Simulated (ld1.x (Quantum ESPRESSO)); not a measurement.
**Pd: generating and testing a PAW potential**

Do these settings give a usable potential? It is generated, then checked for transferability, scattering, ghosts and hardness.

Program: ld1.x (Quantum ESPRESSO) 7.5. Reference atom: PBE, scalar-relativistic, spherical and spin-unpolarised. All values are calculated.

## 1. The design

Typed settings, in words:

```json
{"element": "palladium (Pd, Z = 46)", "type": "PAW", "frozen core": "[Ar] 3d10 4s2", "valence charge": "16", "reference configuration": "4p6 4d7 5s0 5p0 (charge +3)", "partial waves": "5s (bound, empty): rcut 1.70, rcutus 2.00 bohr; 5s channel at -0.1 Ry: rcut 1.70, rcutus 2.00 bohr; 4p (bound): rcut 1.70, rcutus 2.00 bohr; 5p (bound, empty): rcut 1.70, rcutus 2.00 bohr; 4d (bound): rcut 1.20, rcutus 1.60 bohr; 4d channel at 0.45 Ry: rcut 1.20, rcutus 1.60 bohr; 4f channel at 0.3 Ry: rcut 1.40, rcutus 1.95 bohr; 4f channel at 2.3 Ry: rcut 1.40, rcutus 1.95 bohr", "local potential": "all-electron potential smoothed inside 1.35 bohr (lloc = -1)", "core correction": "Bessel-smoothed model core inside 1.30 bohr", "augmentation charge": "BESSEL, radius 0.85 bohr"}
```

The nodes and maxima of the atom's own shells, from an earlier all-electron run, set the scale for the radii.

All-electron outer shells of the reference configuration (PBE, scalar-relativistic, ld1.x):

```csv
shell,level (eV),outermost node (bohr),outermost maximum (bohr)
4s,-126.08,0.45,0.85
4p,-91.44,0.46,0.90
4d,-41.64,0.45,1.06
5s,-30.58,1.12,2.16
5p,-23.19,1.24,2.51
4f,-9.65,–,3.57
```

## 2. Generation

The input, Pd.in:

```
 &input
   title='Pd', zed=46., rel=1, dft='PBE', iswitch=3,
   config='[Kr] 4d7 4f-2 5s0 5p0',
   nld=4, rlderiv=2.20, eminld=-9.0, emaxld=5.0, deld=0.04
 /
 &inputp
   pseudotype=3, lpaw=.true., tm=.true., lloc=-1, rcloc=1.35,
   nlcc=.true., new_core_ps=.true., rcore=1.30,
   which_augfun='BESSEL', rmatch_augfun=0.85,
   file_pseudopw='Pd.UPF', file_wfcaegen='ae.wfc', file_wfcncgen='nc.wfc', file_beta='beta', file_chi='chi', file_wfcusgen='us.wfc'
 /
8
5S  1  0   0.00   0.00  1.70  2.00  0.0
5S  1  0   0.00  -0.10  1.70  2.00  0.0
4P  2  1   6.00   0.00  1.70  2.00  0.0
5P  3  1   0.00   0.00  1.70  2.00  0.0
4D  3  2   7.00   0.00  1.20  1.60  0.0
4D  3  2   0.00   0.45  1.20  1.60  0.0
4F  4  3  -2.00   0.30  1.40  1.95  0.0
4F  4  3  -2.00   2.30  1.40  1.95  0.0
 &test
   configts(1)='4p6 4d7 5s0 5p0'
 /
```

Launch:

```console
$ ld1.x < Pd.in > Pd.out
```

What the program wrote to Pd.out (without the banner and most projector matrices):

```text
     Program LD1 v.7.5
     --------------------------- All-electron run ----------------------------

     Pd
     scalar relativistic calculation

     atomic number is 46.00
     dft =PBE   lsd =0 sic =0 latt =0  beta=0.20 tr2=1.0E-14
     Exchange-correlation= PBE
                           (   1   4   3   4   0   0   0)
     mesh =1235 r(mesh) =  99.12271 a.u. xmin = -7.00 dx = 0.01250
     1 Ry =  13.60569312 eV, c = 137.03599908

     n l     nl                  e(Ry)          e(Ha)          e(eV)
     1 0     1S 1( 2.00)     -1779.2562      -889.6281    -24208.0141
     2 0     2S 1( 2.00)      -262.4075      -131.2038     -3570.2365
     2 1     2P 1( 6.00)      -235.5745      -117.7872     -3205.1538
     3 0     3S 1( 2.00)       -49.8186       -24.9093      -677.8166
     3 1     3P 1( 6.00)       -40.9992       -20.4996      -557.8222
     4 0     4S 1( 2.00)        -9.2664        -4.6332      -126.0758
     4 1     4P 1( 6.00)        -6.7208        -3.3604       -91.4409
     3 2     3D 1(10.00)       -26.9963       -13.4981      -367.3030
     4 2     4D 1( 7.00)        -3.0604        -1.5302       -41.6389
     5 0     5S 1( 0.00)        -2.2475        -1.1237       -30.5784
     5 1     5P 1( 0.00)        -1.7044        -0.8522       -23.1898

     final scf error:  4.9E-15 reached in  30 iterations

     Etot =  -10087.063043 Ry,   -5043.531521 Ha, -137241.484272 eV

     Ekin =   10463.287001 Ry,    5231.643501 Ha,  142360.271994 eV
     Encl =  -24246.361387 Ry,  -12123.180693 Ha, -329888.552375 eV
     Eh   =    3981.124972 Ry,    1990.562486 Ha,   54165.964659 eV
     Exc  =    -285.113630 Ry,    -142.556815 Ha,   -3879.168550 eV

     normalization and overlap integrals

     s(1S/1S) =  1.000000  <r> =   0.0319  <r2> =    0.0014  r(max) =   0.0207
     s(2S/2S) =  1.000000  <r> =   0.1383  <r2> =    0.0226  r(max) =   0.1175
     s(2P/2P) =  1.000000  <r> =   0.1206  <r2> =    0.0178  r(max) =   0.0938
     s(3S/3S) =  1.000000  <r> =   0.3793  <r2> =    0.1646  r(max) =   0.3401
     s(3P/3P) =  1.000000  <r> =   0.3786  <r2> =    0.1665  r(max) =   0.3358
     s(4S/4S) =  1.000000  <r> =   0.9379  <r2> =    0.9953  r(max) =   0.8469
     s(4P/4P) =  1.000000  <r> =   1.0237  <r2> =    1.1970  r(max) =   0.9015
     s(3D/3D) =  1.000000  <r> =   0.3575  <r2> =    0.1525  r(max) =   0.2819
     s(4D/4D) =  1.000000  <r> =   1.3054  <r2> =    2.0114  r(max) =   1.0606
     s(5S/5S) =  1.000000  <r> =   2.3936  <r2> =    6.4116  r(max) =   2.1627
     s(5P/5P) =  1.000000  <r> =   2.7871  <r2> =    8.7018  r(max) =   2.5127

     ------------------------ End of All-electron run ------------------------

     --------------------- Generating PAW atomic setup --------------------

      Generating local potential from pseudized AE potential:
      Matching radius rcloc =   1.3500

      Local pseudo, rcloc= 1.345 Estimated cut-off energy=    13.15 Ry

      Computing core charge for nlcc:

       r > 1.31 : true rho core
      Core charge pseudized with two Bessel functions
      Integrated core pseudo-charge :   3.26
      Wfc-us  5S rcutus= 2.006  Estimated cut-off energy=    10.60 Ry
      Wfc-us  5S rcutus= 2.006  Estimated cut-off energy=    13.60 Ry
      Wfc-us  4P rcutus= 2.006  Estimated cut-off energy=    22.11 Ry
      Wfc-us  5P rcutus= 2.006  Estimated cut-off energy=    17.19 Ry
      Wfc-us  4D rcutus= 1.602  Estimated cut-off energy=    45.43 Ry
      Wfc-us  4D rcutus= 1.602  Estimated cut-off energy=    76.23 Ry
      Wfc-us  4F rcutus= 1.957  Estimated cut-off energy=    40.46 Ry
      Wfc-us  4F rcutus= 1.957  Estimated cut-off energy=    56.47 Ry

     Required augmentation: BESSEL   radius:    0.850000
     Suggested rho cutoff for augmentation: 210.21 Ry

     Estimated PAW energy = -446.314139 Ryd

     The PAW screened D coefficients
     0.71614     0.85064     0.00000     0.00000     0.00000     0.00000
     0.00000     0.00000
     0.85064     0.99975     0.00000     0.00000     0.00000     0.00000
     0.00000     0.00000
     0.00000     0.00000    -3.08482    -1.22412     0.00000     0.00000
     0.00000     0.00000
     0.00000     0.00000    -1.22412     0.17265     0.00000     0.00000
     0.00000     0.00000
     0.00000     0.00000     0.00000     0.00000    -0.53301     0.10000
     0.00000     0.00000
     0.00000     0.00000     0.00000     0.00000     0.10000    -0.14536
     0.00000     0.00000
     0.00000     0.00000     0.00000     0.00000     0.00000     0.00000
    -0.09386    -0.05947
     0.00000     0.00000     0.00000     0.00000     0.00000     0.00000
    -0.05947     0.02725

     The PAW descreened D coefficients (US)
     0.83532     0.56258     0.00000     0.00000     0.00000     0.00000
     0.00000     0.00000
     0.56258     0.31634     0.00000     0.00000     0.00000     0.00000
     0.00000     0.00000
     0.00000     0.00000    13.62436     6.23513     0.00000     0.00000
     0.00000     0.00000
     0.00000     0.00000     6.23513     1.47134     0.00000     0.00000
     0.00000     0.00000
     0.00000     0.00000     0.00000     0.00000     3.63280     0.69298
     0.00000     0.00000
     0.00000     0.00000     0.00000     0.00000     0.69298    -2.19400
     0.00000     0.00000
     0.00000     0.00000     0.00000     0.00000     0.00000     0.00000
     1.66187     2.49019
     0.00000     0.00000     0.00000     0.00000     0.00000     0.00000
     2.49019     3.78707

     ------------------- End of pseudopotential generation -------------------

     [... the all-electron block is printed once more ...]


     Computing logarithmic derivative in   2.20368

       Warning: n=1, l=0 expected 0 nodes, found 1
       Setting wfc to zero for this iteration
       (This warning will only be printed once per wavefunction)

       Zero norm: self consistency problem; state:  3 (l=  0, j=0.0)
     Computing logarithmic derivative in   2.20368
     Computing the partial wave expansion
     R is outside the sphere for l=    0 j= 0.00
     R is outside the sphere for l=    0 j= 0.00
     R is outside the sphere for l=    1 j= 0.00
     R is outside the sphere for l=    1 j= 0.00
     R is outside the sphere for l=    2 j= 0.00
     R is outside the sphere for l=    2 j= 0.00
     R is outside the sphere for l=    3 j= 0.00
     R is outside the sphere for l=    3 j= 0.00

     ---------------------- Testing the pseudopotential ----------------------

     Pd
     scalar relativistic calculation

     atomic number is 46.00   valence charge is 16.00
     dft = SLA  PW   PBX  PBC   lsd =0 sic =0 latt =0  beta=0.20 tr2=1.0E-14
     mesh =1235 r(mesh) =  99.12271 xmin = -7.00 dx = 0.01250

     n l     nl             e AE (Ry)        e PS (Ry)    De AE-PS (Ry)
     2 1     4P   1( 6.00)       -6.72078       -6.72079        0.00001
     3 2     4D   1( 7.00)       -3.06040       -3.06041        0.00001
     1 0     5S   1( 0.00)       -2.24747       -2.24747        0.00000
     3 1     5P   1( 0.00)       -1.70442       -1.70442        0.00000

     eps = 3.9E-15  iter = 12

     Etot =  -10087.063043 Ry,   -5043.531521 Ha, -137241.484272 eV
     Etotps =  -446.314163 Ry,    -223.157082 Ha,   -6072.413543 eV

     Ekin =     275.874160 Ry,     137.937080 Ha,    3753.459156 eV
     Encl =    -567.393866 Ry,    -283.696933 Ha,   -7719.786818 eV
     Ehrt =     130.319142 Ry,      65.159571 Ha,    1773.082257 eV
     Ecxc =    -285.113599 Ry,    -142.556800 Ha,   -3879.168138 eV
     (Ecc =      -4.321979 Ry,      -2.160990 Ha,     -58.803521 eV)

     ---------------------- End of pseudopotential test ----------------------
```

Run time: 2.2 s. Hardware: 1 thread of Neoverse-V1, shared host. (Generation and the later configuration tests together.)

Partial waves on a coarse radial grid (AE all-electron, PS pseudo):

| r (bohr) | 5s AE | 5s PS |
| --- | --- | --- |
| 0.100 | -0.1629 | -0.0054 |
| 0.200 | 0.1341 | -0.0087 |
| 0.300 | 0.2456 | -0.0079 |
| 0.400 | 0.0851 | -0.0014 |
| 0.500 | -0.1439 | 0.0124 |
| 0.600 | -0.3145 | 0.0344 |
| 0.700 | -0.3883 | 0.0651 |
| 0.800 | -0.3724 | 0.1046 |
| 0.900 | -0.2907 | 0.1524 |
| 1.000 | -0.1688 | 0.2076 |
| 1.100 | -0.0285 | 0.2687 |
| 1.200 | 0.1147 | 0.3339 |
| 1.300 | 0.2505 | 0.4013 |
| 1.400 | 0.3725 | 0.4684 |
| 1.500 | 0.4778 | 0.5331 |
| 1.600 | 0.5650 | 0.5929 |
| 1.700 | 0.6342 | 0.6458 |
| 1.800 | 0.6866 | 0.6900 |
| 1.900 | 0.7234 | 0.7239 |
| 2.000 | 0.7466 | 0.7466 |
| 2.100 | 0.7576 | 0.7576 |
| 2.200 | 0.7585 | 0.7585 |
| 2.300 | 0.7508 | 0.7508 |
| 2.400 | 0.7360 | 0.7360 |
| 2.500 | 0.7154 | 0.7154 |
| 2.600 | 0.6904 | 0.6904 |

## 3. Transferability test

The input, Pd.test.in:

```
 &input
   title='Pd', zed=46., rel=1, dft='PBE', iswitch=2,
   config='[Kr] 4d7 4f-2 5s0 5p0'
 /
 &test
   file_pseudo='Pd.UPF', nconf=8,
   configts(1)='4p6 4d7 5s0 5p0',
   configts(2)='4p6 4d10 5s0 5p0',
   configts(3)='4p6 4d9 5s0 5p0',
   configts(4)='4p6 4d8 5s0 5p0',
   configts(5)='4p6 4d9 5s0 5p1',
   configts(6)='4p5 4d10 5s0 5p0',
   configts(7)='4p6 4d9 5s1 5p0',
   configts(8)='4p6 4d9.5 5s0 5p0'
 /
```

Launch:

```console
$ ld1.x < Pd.test.in > Pd.test.out
```

Pd.test.out, the pseudopotential blocks, each with the warnings that came before it:

```text
     Warning: n=1, l=0 expected 0 nodes, found 1
     ---------------------- Testing the pseudopotential ----------------------

     Pd
     scalar relativistic calculation

     atomic number is 46.00   valence charge is 16.00
     dft =SLA  PW   PBX  PBC   lsd =0 sic =0 latt =0  beta=0.20 tr2=1.0E-14
     mesh =1235 r(mesh) =  99.12271 xmin = -7.00 dx = 0.01250

     n l     nl             e AE (Ry)        e PS (Ry)    De AE-PS (Ry)
     2 1     4P   1( 6.00)       -6.72078       -6.72079        0.00001
     3 2     4D   1( 7.00)       -3.06040       -3.06041        0.00001
     1 0     5S   1( 0.00)       -2.24747       -2.24747        0.00000
     3 1     5P   1( 0.00)       -1.70442       -1.70442        0.00000

     eps = 3.9E-15  iter = 12

     Etot =  -10087.063043 Ry,   -5043.531521 Ha, -137241.484272 eV
     Etotps =  -446.314163 Ry,    -223.157082 Ha,   -6072.413543 eV

     Ekin =     275.874159 Ry,     137.937079 Ha,    3753.459147 eV
     Encl =    -567.393865 Ry,    -283.696933 Ha,   -7719.786809 eV
     Ehrt =     130.319142 Ry,      65.159571 Ha,    1773.082257 eV
     Ecxc =    -285.113599 Ry,    -142.556800 Ha,   -3879.168137 eV
     (Ecc =      -4.321979 Ry,      -2.160990 Ha,     -58.803521 eV)

     ---------------------- End of pseudopotential test ----------------------
```

7 tests gave no usable energy difference (4p6 4d10 5s0 5p0; 4p6 4d9 5s0 5p0; 4p6 4d8 5s0 5p0; 4p6 4d9 5s0 5p1; others); the test run stopped with "negative rho".

## 4. Logarithmic derivatives

Taken from the files of the generation run. The phase is arctan(r·u′/u) with u = r·R, unwrapped, with energies in Ry. A pole is an energy at which the radial function vanishes at the test radius. The pseudo phase is shifted by a multiple of π to meet the all-electron one at the reference energy. Levels narrower than the energy grid can be missing from the poles. Left out: d, where the overlap operator is not positive , so their phases aren't trusted. The last column is the largest difference on the grid between −1 and +1 Ry.

| channel | radius (bohr) | reference (Ry) | poles AE | poles PS | window around the reference with phases within 0.05 rad (Ry) | largest difference near zero (rad) |
| --- | --- | --- | --- | --- | --- | --- |
| s | 2.20 | -2.25 | 1.59 | 1.55, 4.50 | -9.0 to 3.2 | 0.000 |
| p | 2.20 | -1.70 | -6.60, 3.23 | -6.60, 2.58 | below 3.2 | 0.020 |
| f | 2.20 | 0.30 | 1.64 | 1.64 | the whole range | 0.000 |

Phases (rad) along the scan:

| E (Ry) | p AE | p PS | f AE | f PS |
| --- | --- | --- | --- | --- |
| -9.00 | 1.375 | 1.374 | 1.413 | 1.413 |
| -8.52 | 1.362 | 1.361 | 1.408 | 1.408 |
| -8.04 | 1.343 | 1.342 | 1.403 | 1.403 |
| -7.56 | 1.308 | 1.307 | 1.397 | 1.397 |
| -7.08 | 1.177 | 1.175 | 1.391 | 1.391 |
| -6.60 | -1.575 | -1.576 | 1.384 | 1.384 |
| -6.12 | -1.732 | -1.733 | 1.376 | 1.376 |
| -5.64 | -1.775 | -1.776 | 1.367 | 1.367 |
| -5.16 | -1.805 | -1.807 | 1.356 | 1.356 |
| -4.68 | -1.835 | -1.836 | 1.343 | 1.343 |
| -4.20 | -1.868 | -1.870 | 1.329 | 1.329 |
| -3.72 | -1.910 | -1.911 | 1.310 | 1.310 |
| -3.24 | -1.966 | -1.967 | 1.287 | 1.287 |
| -2.76 | -2.048 | -2.049 | 1.257 | 1.258 |
| -2.28 | -2.179 | -2.180 | 1.216 | 1.216 |
| -1.80 | -2.419 | -2.419 | 1.155 | 1.155 |
| -1.32 | -2.889 | -2.890 | 1.053 | 1.053 |
| -0.84 | -3.575 | -3.586 | 0.850 | 0.850 |
| -0.36 | -4.065 | -4.080 | 0.329 | 0.329 |
| 0.12 | -4.315 | -4.332 | -0.671 | -0.671 |
| 0.60 | -4.452 | -4.470 | -1.218 | -1.218 |
| 1.08 | -4.537 | -4.558 | -1.437 | -1.437 |
| 1.56 | -4.595 | -4.619 | -1.555 | -1.555 |
| 2.04 | -4.638 | -4.667 | -1.640 | -1.640 |
| 2.52 | -4.672 | -4.707 | -1.716 | -1.716 |
| 3.00 | -4.700 | -4.745 | -1.801 | -1.801 |
| 3.48 | -4.725 | -4.783 | -1.923 | -1.923 |
| 3.96 | -4.748 | -4.826 | -2.147 | -2.144 |
| 4.44 | -4.770 | -4.882 | -2.700 | -2.682 |
| 4.92 | -4.792 | -4.967 | -3.676 | -3.644 |

## 5. Plane-wave convergence, by spherical Bessel functions

This step uses the generator's waves and projectors in a separate script. Basis: spherical Bessel functions vanishing at 20 bohr, q² up to the cutoff; potential fixed at the reference.

No cutoffs are read. The overlap operator is not positive in d (lowest eigenvalue -10.732), so the test is not defined there. Ghost test: ghost state, bound below the all-electron valence or empty levels of the same l: s at -171.0 eV (d not tested).

## 6. Summary of results

| quantity | value |
| --- | --- |
| cutoffs | not determined |
| bound ghosts | s at -170.98 eV |
| configuration tests | no usable energy difference |
| largest phase difference near zero energy, channels read | 0.020 rad |
| lowest eigenvalue of the overlap (Bessel basis) | -10.732 (d) |

**Reading.** It has a bound ghost (s), a state that the atom doesn't have, and that rules the file out. The overlap operator is not positive definite in d, so a plane-wave run would break down once the basis is large enough. The test run broke off, so later configurations gave nothing; no test gave an energy difference. No cutoffs are read. Near zero energy the phases of the channels with partial waves that could be evaluated agree within 0.020 rad. All of this concerns the isolated atom, not yet a solid.
